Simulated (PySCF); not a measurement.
# BH7SeSi2: electronic excitations at several levels of theory, part 2 of 2

PySCF 2.14.0. Atoms count from 0. The steps go on from the part before.

## (10) TDDFT and polarisability: PBE0/def2-SVP

What the job is given:

```
{"job": {"kind": "uv", "xc": "PBE0", "basis": "def2-SVP"}, "charge": 0, "multiplicity": 1}
B     -1.499060     0.697568    -0.437285
Si    -1.270803    -0.969434     0.572863
Se     0.174202     0.880207     1.022007
Si     1.848524     0.226356    -0.420746
H     -2.354851     1.455842    -0.046968
H     -1.061230     0.777157    -1.560864
H     -1.970585    -1.282674     1.852306
H     -0.412897    -2.124543     0.174537
H      1.280466    -0.704725    -1.434221
H      2.922978    -0.441397     0.367952
H      2.378296     1.459587    -1.067348
```

With the program's defaults for keys left out, this is: TDDFT PBE0/def2-SVP, vertical, gas phase, core orbitals frozen in the response.

Output:

```text
coarse grid: 42640 points
cycle   1  E = -3008.5124369739  dE = -8.781e-01  |g| = 2.839e-01  |ddm| = 3.130e+00
cycle   2  E = -3008.5059234812  dE =  6.513e-03  |g| = 2.991e-01  |ddm| = 8.591e-01
cycle   3  E = -3008.5402425001  dE = -3.432e-02  |g| = 4.165e-02  |ddm| = 4.949e-01
cycle   4  E = -3008.5407875574  dE = -5.451e-04  |g| = 1.078e-02  |ddm| = 6.197e-02
cycle   5  E = -3008.5408180669  dE = -3.051e-05  |g| = 3.182e-03  |ddm| = 1.842e-02
cycle   6  E = -3008.5408218970  dE = -3.830e-06  |g| = 7.953e-04  |ddm| = 5.733e-03
final grid: 85744 points
cycle   7  E = -3008.5407568834  dE =  9.974e-08  |g| = 1.083e-03  |ddm| = 3.228e-03
cycle   8  E = -3008.5407565794  dE =  3.040e-07  |g| = 1.516e-03  |ddm| = 3.601e-03
cycle   9  E = -3008.5407571849  dE = -6.055e-07  |g| = 4.132e-05  |ddm| = 2.133e-03
cycle  10  E = -3008.5407571856  dE = -6.467e-10  |g| = 7.297e-06  |ddm| = 6.782e-05
converged SCF energy = -3008.5407571856

Static polarisability (au): isotropic 90.656, principal 76.972 85.624 109.370

Singlet excitations
state   eV       nm        f      main configurations
  1   5.2563    235.9   0.07127   H->L 0.86, H-1->L 0.11
  2   5.7780    214.6   0.02703   H-1->L 0.60, H->L+1 0.33
  3   5.9439    208.6   0.05129   H->L+1 0.64, H-1->L 0.26
  4   6.3073    196.6   0.00529   H-1->L+1 0.92
  5   6.4307    192.8   0.01653   H->L+2 0.87
  6   6.5982    187.9   0.01313   H-2->L 0.98
  7   7.0246    176.5   0.00652   H->L+3 0.94
  8   7.1140    174.3   0.00595   H-3->L 0.85
  9   7.2946    170.0   0.01915   H-1->L+2 0.34, H->L+4 0.24, H-4->L 0.24
 10   7.4552    166.3   0.03587   H->L+4 0.40, H-2->L+1 0.18, H-1->L+3 0.14

Triplet excitations (Tamm-Dancoff, eV): 4.2320 5.2950 5.6070 5.7236
```

Run time: 9.5 s. Hardware: 1 thread of Arm Neoverse V2, shared host; peak memory 0.6 GiB.

Key values: HOMO -7.33 eV, LUMO -0.95 eV; lowest singlet 5.26 eV.

## (11) TDDFT and polarisability: PBE0/def2-TZVP

The job, as its differences from that of step 10:

```diff
@@ -1,2 +1,2 @@
-{"job": {"kind": "uv", "xc": "PBE0", "basis": "def2-SVP"}, "charge": 0, "multiplicity": 1}
+{"job": {"kind": "uv", "xc": "PBE0", "basis": "def2-TZVP"}, "charge": 0, "multiplicity": 1}
 B     -1.499060     0.697568    -0.437285
```

Method: TDDFT PBE0/def2-TZVP, vertical, gas phase, core orbitals frozen in the response.

Output:

```text
coarse grid: 42640 points
cycle   1  E = -3009.0327835669  dE = -8.558e-01  |g| = 4.053e-01  |ddm| = 2.486e+00
cycle   2  E = -3009.0222365601  dE =  1.055e-02  |g| = 3.976e-01  |ddm| = 6.868e-01
cycle   3  E = -3009.0643409127  dE = -4.210e-02  |g| = 7.442e-02  |ddm| = 4.321e-01
cycle   4  E = -3009.0661097211  dE = -1.769e-03  |g| = 1.406e-02  |ddm| = 7.443e-02
cycle   5  E = -3009.0661576346  dE = -4.791e-05  |g| = 6.215e-03  |ddm| = 1.843e-02
cycle   6  E = -3009.0661711061  dE = -1.347e-05  |g| = 1.145e-03  |ddm| = 6.664e-03
cycle   7  E = -3009.0661713580  dE = -2.519e-07  |g| = 3.196e-04  |ddm| = 1.291e-03
final grid: 85744 points
cycle   8  E = -3009.0661634260  dE = -6.426e-08  |g| = 3.976e-04  |ddm| = 2.012e-03
cycle   9  E = -3009.0661634009  dE =  2.510e-08  |g| = 5.294e-04  |ddm| = 7.957e-04
cycle  10  E = -3009.0661634638  dE = -6.288e-08  |g| = 3.447e-05  |ddm| = 4.471e-04
cycle  11  E = -3009.0661634642  dE = -3.365e-10  |g| = 9.961e-06  |ddm| = 3.655e-05
converged SCF energy = -3009.0661634642

Static polarisability (au): isotropic 99.494, principal 86.540 93.211 118.731

Singlet excitations
state   eV       nm        f      main configurations
  1   5.0920    243.5   0.07600   H->L 0.88, H-1->L 0.09
  2   5.6065    221.1   0.01515   H-1->L 0.48, H->L+1 0.47
  3   5.7354    216.2   0.04775   H->L+1 0.50, H-1->L 0.40
  4   6.0930    203.5   0.01444   H-1->L+1 0.53, H->L+2 0.41
  5   6.1558    201.4   0.00897   H->L+2 0.51, H-1->L+1 0.45
  6   6.4583    192.0   0.01588   H-2->L 0.99
  7   6.7045    184.9   0.00904   H->L+3 0.90
  8   6.9344    178.8   0.02371   H-3->L 0.39, H->L+4 0.28, H-1->L+2 0.23
  9   7.0453    176.0   0.02083   H-3->L 0.49, H->L+4 0.26, H-4->L 0.11
 10   7.1449    173.5   0.04828   H-1->L+2 0.35, H->L+4 0.32, H-4->L 0.11

Triplet excitations (Tamm-Dancoff, eV): 4.1206 5.1811 5.4164 5.5114
```

Run time: 22 s. Hardware: 1 thread of Arm Neoverse V2, shared host; peak memory 0.84 GiB.

This run: HOMO -7.31 eV, LUMO -1.10 eV; lowest singlet 5.09 eV.

## (12) Ultraviolet spectrum: PBE0/aug-cc-pVDZ

The job, as its differences from that of step 11:

```diff
@@ -1,2 +1,2 @@
-{"job": {"kind": "uv", "xc": "PBE0", "basis": "def2-TZVP"}, "charge": 0, "multiplicity": 1}
+{"job": {"kind": "uv", "xc": "PBE0", "basis": "aug-cc-pVDZ"}, "charge": 0, "multiplicity": 1}
 B     -1.499060     0.697568    -0.437285
```

Method: TDDFT PBE0/aug-cc-pVDZ, vertical, gas phase, core orbitals frozen in the response.

Output:

```text
coarse grid: 42640 points
cycle   1  E = -3008.9822886830  dE = -7.982e-01  |g| = 2.678e-01  |ddm| = 8.695e+00
cycle   2  E = -3008.9721495177  dE =  1.014e-02  |g| = 3.070e-01  |ddm| = 2.147e+00
cycle   3  E = -3009.0098155568  dE = -3.767e-02  |g| = 3.499e-02  |ddm| = 1.068e+00
cycle   4  E = -3009.0102328033  dE = -4.172e-04  |g| = 1.036e-02  |ddm| = 1.365e-01
cycle   5  E = -3009.0102702108  dE = -3.741e-05  |g| = 2.711e-03  |ddm| = 3.814e-02
cycle   6  E = -3009.0102729963  dE = -2.785e-06  |g| = 6.632e-04  |ddm| = 1.088e-02
final grid: 85744 points
cycle   7  E = -3009.0102241411  dE =  5.056e-08  |g| = 8.799e-04  |ddm| = 1.234e-02
cycle   8  E = -3009.0102238455  dE =  2.956e-07  |g| = 1.249e-03  |ddm| = 5.587e-03
cycle   9  E = -3009.0102244379  dE = -5.924e-07  |g| = 6.231e-05  |ddm| = 3.280e-03
cycle  10  E = -3009.0102244394  dE = -1.459e-09  |g| = 1.131e-05  |ddm| = 1.905e-04
cycle  11  E = -3009.0102244394  dE = -4.729e-11  |g| = 3.569e-06  |ddm| = 5.234e-05
converged SCF energy = -3009.0102244394

Static polarisability (au): isotropic 103.887, principal 91.478 97.013 123.171

Singlet excitations
state   eV       nm        f      main configurations
  1   5.0386    246.1   0.07495   H->L 0.89
  2   5.5254    224.4   0.01050   H->L+1 0.54, H-1->L 0.40
  3   5.6503    219.4   0.04794   H-1->L 0.48, H->L+1 0.41
  4   5.9955    206.8   0.01065   H-1->L+1 0.61, H->L+2 0.23, H->L+3 0.09
  5   6.0573    204.7   0.01006   H->L+2 0.46, H-1->L+1 0.34, H->L+3 0.13
  6   6.4144    193.3   0.01776   H-2->L 0.98
  7   6.4408    192.5   0.01115   H->L+3 0.57, H->L+2 0.24, H->L+4 0.09
  8   6.6569    186.2   0.00276   H->L+5 0.88
  9   6.6701    185.9   0.06300   H->L+4 0.75, H->L+3 0.12
 10   6.8917    179.9   0.03753   H-1->L+2 0.38, H-3->L 0.24, H->L+6 0.22

Triplet excitations (Tamm-Dancoff, eV): 4.1293 5.1262 5.3521 5.4921
```

It took 20 s on 1 thread of Arm Neoverse V2, shared host; peak memory 0.8 GiB.

Key values: HOMO -7.31 eV, LUMO -1.18 eV; lowest singlet 5.04 eV.

## (13) Run by run: electronic excitations

Excitations and ground-state properties, with basis size and wall time:

| run | lowest singlet (eV) | brightest (eV) | f | gap (eV) | α (Å³) | μ (D) | functions | time |
| --- | --- | --- | --- | --- | --- | --- | --- | --- |
| B3LYP/def2-SVPD | 4.98 | 4.98 | 0.069 | 5.79 | 15.32 | 1.84 | 165 | 79 s |
| PBE0/def2-SVPD | 5.08 | 5.08 | 0.075 | 6.19 | 15.21 | 1.88 | 165 | 66 s |
| BHandHLYP/def2-SVPD | 5.34 | 7.41 | 0.158 | 7.90 | 14.84 | 1.90 | 165 | 47 s |
| CAM-B3LYP/def2-SVPD | 5.20 | 7.24 | 0.112 | 8.34 | 15.08 | 1.92 | 165 | 74 s |
| wB97X-D/def2-SVPD | 5.24 | 7.33 | 0.122 | 9.59 | 15.10 | 1.92 | 165 | 54 s |
| LC-wPBE/def2-SVPD | 5.47 | 7.71 | 0.149 | 10.64 | 14.75 | 2.00 | 165 | 72 s |
| PBE0/6-31G* | 5.12 | 5.12 | 0.080 | 6.22 | 12.92 | 2.00 | 96 | 7.6 s |
| PBE0/def2-SVP | 5.26 | 5.26 | 0.071 | 6.38 | 13.43 | 1.97 | 117 | 9.5 s |
| PBE0/def2-TZVP | 5.09 | 5.09 | 0.076 | 6.21 | 14.74 | 1.83 | 195 | 22 s |
| PBE0/aug-cc-pVDZ | 5.04 | 5.04 | 0.075 | 6.13 | 15.39 | 1.85 | 176 | 20 s |

## (14) Summary of results

This closing draws on all 2 parts.

| quantity | value |
| --- | --- |
| point group | C1 |
| rotational constants (main isotopes) | 3.75, 1.99, 1.65 GHz |
| lowest singlet (B3LYP/def2-SVPD) | 4.98 eV (249 nm), f = 0.069 |
| lowest triplet | 4.17 eV |
| vertical ionisation energy (ΔSCF) | 9.20 eV |
| vertical electron affinity (ΔSCF) | -0.23 eV (unbound: the value hangs on the basis) |
| range of the lowest singlet | 4.98 to 5.47 eV |

In words: Single values in the summary come from the first sound run of each kind (B3LYP/def2-SVPD), which need not be the best level. The start of the PBE0/def2-SVP relaxation was shaken at random by about 0.01 Å, so part of the energy gained, and of the first lengths quoted, undoes that. Relaxing lowered the energy by 0.260 eV in 6 steps; the close pair that moved most is Si1–Se2, from 2.469 to 2.390 Å. The first singlet state (HOMO→LUMO 0.86, HOMO−1→LUMO 0.11) lies at 4.98 eV and is bright. The lowest triplet lies 0.81 eV below the lowest singlet (triplets in Tamm-Dancoff, singlets in full TDDFT). ΔSCF puts the ionisation energy at 9.20 eV, 2.07 eV above −ε(HOMO). The lowest singlet runs from 4.98 eV (B3LYP/def2-SVPD) to 5.47 eV (LC-wPBE/def2-SVPD), while the orbital gap spans 5.79 to 10.64 eV. The lowest state need not be the same one in every run. The runs solved for a few states only, so the brightest column depends on that window.
